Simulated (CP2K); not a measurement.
# MNDO run of Si2H5SBrO (SMILES O[SiH](Br)S[SiH3]), part 2 of 2

CP2K 2026.2.

## Step 3: The doublet anion at the same level

The input, molecule.xyz:

```xyz
10

O     -1.461400     1.859200     1.230600
Si    -0.265300     0.902700     0.786900
Br     0.553900     0.069200     2.627600
S     -1.090200    -0.628700    -0.353400
Si     0.658200    -1.251400    -1.299300
H     -2.332500     1.455600     1.438200
H      0.773500     1.670500     0.023600
H      0.410700    -2.376200    -2.180800
H      1.642900    -1.633800    -0.207700
H      1.193200    -0.118300    -2.062700
```

The input, molecule.inp:

```
&global
    project_name molecule
    run_type ENERGY
    print_level MEDIUM
&end global

&force_eval
    method Quickstep
    &dft
        charge -1
        multiplicity 2
        spin_polarized T
        &qs
            method MNDO
            eps_default 1.0E-10
            &se
                &coulomb
                    cutoff [angstrom] 50
                    rc_range [angstrom] 0
                &end coulomb
                &exchange
                    cutoff [angstrom] 50
                    rc_range [angstrom] 0
                &end exchange
            &end se
        &end qs
        # isolated system
        &poisson
            periodic NONE
            poisson_solver ANALYTIC
        &end poisson
        &scf
            scf_guess ATOMIC
            eps_scf 1.0E-06
            max_scf 50
            &ot
                minimizer DIIS
                preconditioner FULL_SINGLE_INVERSE
            &end ot
            &outer_scf
                eps_scf 1.0E-06
                max_scf 5
            &end outer_scf
        &end scf
        # extra output
        &print
            &moments
                periodic F
                reference COM
                max_moment 1
            &end moments
            &mo_cubes
                nlumo 3
                nhomo -1
                write_cube F
            &end mo_cubes
            &hirshfeld OFF
            &end hirshfeld
        &end print
    &end dft
    &subsys
        # box in angstrom
        &cell
            abc 16 16.2 16.8
            periodic NONE
        &end cell
        &topology
            coord_file_name molecule.xyz
            coord_file_format XYZ
            &center_coordinates
            &end center_coordinates
        &end topology
    &end subsys
&end force_eval
```

Launch:

```bash
OMP_NUM_THREADS=1 cp2k.psmp -i molecule.inp -o molecule.out
```

Standard output:

```text
CP2K| version string:                                       CP2K version 2026.2
 CP2K| Input file name                                              molecule.inp

 GLOBAL| Basis set file name                                           BASIS_SET
 GLOBAL| Potential file name                                           POTENTIAL
 GLOBAL| Coordinate file name                                       molecule.xyz
 GLOBAL| Method name                                                        CP2K
 GLOBAL| Project name                                                   molecule
 GLOBAL| Run type                                                         ENERGY
 GLOBAL| FFT library                                                       FFTW3
 GLOBAL| Diagonalization library                                       ScaLAPACK
 GLOBAL| Global print level                                               MEDIUM
 GLOBAL| Total number of message passing processes                             1
 GLOBAL| Number of threads for this process                                    1
 GLOBAL| CPU model name                                 Intel(R) Xeon(R) 6975P-C

 CELL| Volume [angstrom^3]:                                          4354.560000
 CELL| Vector a [angstrom]:      16.000     0.000     0.000   |a| =    16.000000
 CELL| Vector b [angstrom]:       0.000    16.200     0.000   |b| =    16.200000
 CELL| Vector c [angstrom]:       0.000     0.000    16.800   |c| =    16.800000
 CELL| Angle (b,c), alpha [degree]:                                    90.000000
 CELL| Angle (a,c), beta  [degree]:                                    90.000000
 CELL| Angle (a,b), gamma [degree]:                                    90.000000
 CELL| Numerically orthorhombic:                                             YES
 CELL| Periodicity                                                          NONE

 GENERATE|  Preliminary Number of Bonds generated:                             0
 GENERATE|  Achieved consistency in connectivity generation.

                                   2008 - 2015

 SEMIEMPIRICAL|                             Coulomb Integral cutoff/taper values
 SEMIEMPIRICAL| Cutoff [a.u.]                                             94.486
 SEMIEMPIRICAL| Taper  [a.u.]                                             94.486
 SEMIEMPIRICAL| Range  [a.u.]                                              0.000

 SEMIEMPIRICAL|                            Exchange Integral cutoff/taper values
 SEMIEMPIRICAL| Cutoff [a.u.]                                             94.486
 SEMIEMPIRICAL| Taper  [a.u.]                                             94.486
 SEMIEMPIRICAL| Range  [a.u.]                                              0.000

 ATOMIC KIND INFORMATION

  1. Atomic kind: O                                     Number of atoms:       1

     Orbital Basis Set                                             Oxygen_STO-6G

       Number of orbital shell sets:                                           2
       Number of orbital shells:                                               2
       Number of primitive Cartesian functions:                               12
       Number of Cartesian basis functions:                                    4
       Number of spherical basis functions:                                    4
       Norm type:                                                              2

     AE Potential information for                                         Oxygen
       Gaussian exponent of the core charge distribution:               3.753049
       Electronic configuration (s p d ...):                       2   4   0   0

  2. Atomic kind: Si                                    Number of atoms:       2

     Orbital Basis Set                                            Silicon_STO-6G

       Number of orbital shell sets:                                           2
       Number of orbital shells:                                               2
       Number of primitive Cartesian functions:                               12
       Number of Cartesian basis functions:                                    4
       Number of spherical basis functions:                                    4
       Norm type:                                                              2

     AE Potential information for                                        Silicon
       Gaussian exponent of the core charge distribution:               1.623245
       Electronic configuration (s p d ...):                       2   2   0   0

  3. Atomic kind: Br                                    Number of atoms:       1

     Orbital Basis Set                                            Bromine_STO-6G

       Number of orbital shell sets:                                           2
       Number of orbital shells:                                               2
       Number of primitive Cartesian functions:                               12
       Number of Cartesian basis functions:                                    4
       Number of spherical basis functions:                                    4
       Norm type:                                                              2

     AE Potential information for                                        Bromine
       Gaussian exponent of the core charge distribution:               1.538935
       Electronic configuration (s p d ...):                       2   5   0   0

  4. Atomic kind: S                                     Number of atoms:       1

     Orbital Basis Set                                             Sulfur_STO-6G

       Number of orbital shell sets:                                           2
       Number of orbital shells:                                               2
       Number of primitive Cartesian functions:                               12
       Number of Cartesian basis functions:                                    4
       Number of spherical basis functions:                                    4
       Norm type:                                                              2

     AE Potential information for                                         Sulfur
       Gaussian exponent of the core charge distribution:               1.922338
       Electronic configuration (s p d ...):                       2   4   0   0

  5. Atomic kind: H                                     Number of atoms:       5

     Orbital Basis Set                                           Hydrogen_STO-6G

       Number of orbital shell sets:                                           1
       Number of orbital shells:                                               1
       Number of primitive Cartesian functions:                                6
       Number of Cartesian basis functions:                                    1
       Number of spherical basis functions:                                    1
       Norm type:                                                              2

     AE Potential information for                                       Hydrogen
       Gaussian exponent of the core charge distribution:              12.500000
       Electronic configuration (s p d ...):                       1   0   0   0

 MOLECULE KIND INFORMATION

 All atoms are their own molecule, skipping detailed information

 TOTAL NUMBERS AND MAXIMUM NUMBERS

  Total number of            - Atomic kinds:                                   5
                             - Atoms:                                         10
                             - Shell sets:                                    15
                             - Shells:                                        15
                             - Primitive Cartesian functions:                 90
                             - Cartesian basis functions:                     25
                             - Spherical basis functions:                     25

  Maximum angular momentum of the orbital basis functions:                     1

 MODULE QUICKSTEP: ATOMIC COORDINATES IN ANGSTROM

   Atom Kind Element         X             Y             Z       Z(eff)     Mass
      1    1 O     8      6.883400     10.217700      9.407200   6.0000  15.9994
      2    2 Si   14      8.079500      9.261200      8.963500   4.0000  28.0855
      3    3 Br   35      8.898700      8.427700     10.804200   7.0000  79.9040
[... 6 lines of this table left out ...]
     10    5 H     1      9.538000      8.240200      6.113900   1.0000   1.0079

 SCF PARAMETERS         Density guess:                                    ATOMIC
                        --------------------------------------------------------
                        max_scf:                                              50
                        max_scf_history:                                       0
                        max_diis:                                              4
                        --------------------------------------------------------
                        eps_scf:                                        1.00E-06
                        eps_scf_history:                                0.00E+00
                        eps_diis:                                       0.00E+00
                        eps_eigval:                                     1.00E-05
                        --------------------------------------------------------
                        level_shift [a.u.]:                             0.000000
                        --------------------------------------------------------
                        Outer loop SCF in use
                        No variables optimised in outer loop
                        eps_scf                                         1.00E-06
                        max_scf                                                5
                        No outer loop optimization
                        step_size                                       5.00E-01

 PW_GRID| Information for grid number                                          1
 PW_GRID| Cutoff [a.u.]                                                      1.0
 PW_GRID| spherical cutoff:                                                   NO
 PW_GRID|   Bounds   1             -7       7                Points:          15
 PW_GRID|   Bounds   2             -7       7                Points:          15
 PW_GRID|   Bounds   3             -7       7                Points:          15
 PW_GRID| Volume element (a.u.^3)   8.707         Volume (a.u.^3)     29386.0278
 PW_GRID| Grid span                                                    FULLSPACE

 POISSON| Solver                                                        ANALYTIC
 POISSON| Periodicity                                                       NONE

 Extrapolation method: initial_guess

 Spin 1

 Number of electrons:                                                         17
 Number of occupied orbitals:                                                 17
 Number of molecular orbitals:                                                17

 Spin 2

 Number of electrons:                                                         16
 Number of occupied orbitals:                                                 16
 Number of molecular orbitals:                                                16

 Number of orbital functions:                                                 25
 Number of independent orbital functions:                                     25

 SCF WAVEFUNCTION OPTIMIZATION

  ----------------------------------- OT ---------------------------------------
  Minimizer      : DIIS                : direct inversion
                                         in the iterative subspace
                                         using   7 DIIS vectors
                                         safer DIIS on
  Preconditioner : FULL_SINGLE_INVERSE : inversion of
                                         H + eS - 2*(Sc)(c^T*H*c+const)(Sc)^T
  Precond_solver : DEFAULT
  stepsize       :    0.08000000                  energy_gap     :    0.08000000
  eps_taylor     :   0.10000E-15                  max_taylor     :             4
  ----------------------------------- OT ---------------------------------------

  Step     Update method      Time    Convergence         Total energy    Change
  ------------------------------------------------------------------------------
     1 OT DIIS     0.80E-01    0.0     0.13818380       -37.3338719089 -3.73E+01
     2 OT DIIS     0.80E-01    0.0     0.09526209       -38.4145950305 -1.08E+00
     3 OT DIIS     0.80E-01    0.0     0.05733462       -39.1084542260 -6.94E-01
[... 46 lines of this table left out ...]
    50 OT DIIS     0.80E-01    0.0     0.00136924       -42.1770848537 -1.42E-03

  Leaving inner SCF loop after reaching    50 steps.

  Core-core repulsion energy [eV]:                           2058.22226821712502
  Core Hamiltonian energy [eV]:                             -1920.89642067670525
  Two-electron integral energy [eV]:                        -2570.04538689101037
  Electronic energy [eV]:                                   -3205.91911412221043

  Total energy [eV]:                                        -1147.69684590508564

  Atomic reference energy [eV]:                              1143.09126772119953
  Heat of formation [kcal/mol]:                              -106.20716441782815

  outer SCF iter =    1 RMS gradient =   0.14E-02 energy =        -42.1770848537

  ----------------------------------- OT ---------------------------------------
  Minimizer      : DIIS                : direct inversion
                                         in the iterative subspace
                                         using   7 DIIS vectors
                                         safer DIIS on
  Preconditioner : FULL_SINGLE_INVERSE : inversion of
                                         H + eS - 2*(Sc)(c^T*H*c+const)(Sc)^T
  Precond_solver : DEFAULT
  stepsize       :    0.08000000                  energy_gap     :    0.08000000
  eps_taylor     :   0.10000E-15                  max_taylor     :             4
  ----------------------------------- OT ---------------------------------------

  Step     Update method      Time    Convergence         Total energy    Change
  ------------------------------------------------------------------------------
     1 OT DIIS     0.80E-01    0.0     0.00416371       -42.1794102881 -2.33E-03
     2 OT DIIS     0.80E-01    0.0     0.00350524       -42.1804576471 -1.05E-03
     3 OT DIIS     0.80E-01    0.0     0.00220734       -42.1826707927 -2.21E-03
[... 41 lines of this table left out ...]
    45 OT DIIS     0.80E-01    0.0     0.00000090       -42.1863492970 -1.36E-09

  *** SCF run converged in    45 steps ***

  Core-core repulsion energy [eV]:                           2058.22226821712502
  Core Hamiltonian energy [eV]:                             -1922.02699953504884
  Two-electron integral energy [eV]:                        -2568.28842581905747
  Electronic energy [eV]:                                   -3206.17121244457758

  Total energy [eV]:                                        -1147.94894422745278

  Atomic reference energy [eV]:                              1143.09126772119953
  Heat of formation [kcal/mol]:                              -112.02069029972003

  outer SCF iter =    2 RMS gradient =   0.90E-06 energy =        -42.1863492970
  outer SCF loop converged in   2 iterations or   95 steps

 POPULATION ANALYSIS

 # Atom  Element  Kind  Atomic population (alpha,beta)   Net charge  Spin moment
      1     O        1           3.306251     3.317322    -0.623572    -0.011071
      2     Si       2           1.719028     1.196521     1.084451     0.522507
      5     Si       2           1.315649     1.306343     1.378008     0.009305
[... 6 lines of this table left out ...]
     10     H        5           0.693091     0.690385    -0.383476     0.002706
 # Total charge and spin        17.000000    16.000000    -1.000000

 SE_DIPOLE| Dipole type                                             non-periodic
 SE_DIPOLE| Moment [a.u.]          -0.26057767      -0.06519197       0.59493763
 SE_DIPOLE| Moment [Debye]         -0.66232230      -0.16570143       1.51218048
 SE_DIPOLE| Derivative [a.u.]       0.00000000       0.00000000       0.00000000

 *** WARNING in qs_scf_post_se.F:140 :: Printing of MO cube files not ***
 *** implemented for Semi-Empirical method.                           ***

 ENERGY| Total FORCE_EVAL ( QS ) energy [hartree]            -42.186349297000802

 MEMORY| Estimated peak process memory [MiB]                                 188

 -------------------------------------------------------------------------------
 ----                             MULTIGRID INFO                            ----
 -------------------------------------------------------------------------------
 total grid count     :          2970              cutoff [a.u.]            1.00

 -------------------------------------------------------------------------------
 -                                                                             -
 -                                T I M I N G                                  -
 -                                                                             -
 -------------------------------------------------------------------------------
 SUBROUTINE                       CALLS  ASD         SELF TIME        TOTAL TIME
                                MAXIMUM       AVERAGE  MAXIMUM  AVERAGE  MAXIMUM
 CP2K                                 1  1.0    0.004    0.004    1.322    1.322
 qs_energies                          1  2.0    0.000    0.000    1.312    1.312
 scf_env_do_scf                       1  3.0    0.000    0.000    1.308    1.308
 scf_env_do_scf_inner_loop           95  4.0    0.007    0.007    1.290    1.290
 qs_scf_new_mos                      95  5.0    0.001    0.001    1.174    1.174
 qs_scf_loop_do_ot                   95  6.0    0.001    0.001    1.173    1.173
 ot_scf_mini                         95  7.0    0.002    0.002    1.123    1.123
 dbcsr_multiply_generic            4087 10.2    0.060    0.060    1.000    1.000
 ot_mini                             95  8.0    0.001    0.001    0.756    0.756
 qs_ot_get_derivative               190  9.0    0.001    0.001    0.643    0.643
 make_m2s                          8174 11.2    0.032    0.032    0.502    0.502
 qs_ot_get_derivative_diag          138 10.0    0.002    0.002    0.323    0.323
 make_images                       8174 12.2    0.069    0.069    0.313    0.313
 qs_ot_get_p                        194  8.0    0.001    0.001    0.270    0.270
 multiply_cannon                   4087 11.2    0.118    0.118    0.225    0.225
 -------------------------------------------------------------------------------

 -------------------------------------------------------------------------------
```

Wall time 2.3 s (1 thread of Intel Xeon 6975P-C (Granite Rapids), shared host); peak memory 0.19 GiB.

## Step 4: Outcome

What follows sums up all 2 parts.

At MNDO:

```
                                         quantity            value
                  singlet Si2H5SBrO: total energy     -42.14931 Eh
                 singlet Si2H5SBrO: dipole moment           2.75 D
                   singlet Si2H5SBrO: HOMO energy        -10.48 eV
                   singlet Si2H5SBrO: LUMO energy         -0.69 eV
                 singlet Si2H5SBrO: HOMO–LUMO gap          9.80 eV
             singlet Si2H5SBrO: heat of formation   -88.8 kcal/mol
                      doublet anion: total energy     -42.18635 Eh
                 doublet anion: heat of formation  -112.0 kcal/mol
vertical electron affinity (to the doublet anion)         1.008 eV
```

In words: At fixed nuclei the extra electron is bound by 1.01 eV (23 kcal/mol). A minimal valence basis can't be trusted even for the sign of an electron affinity.
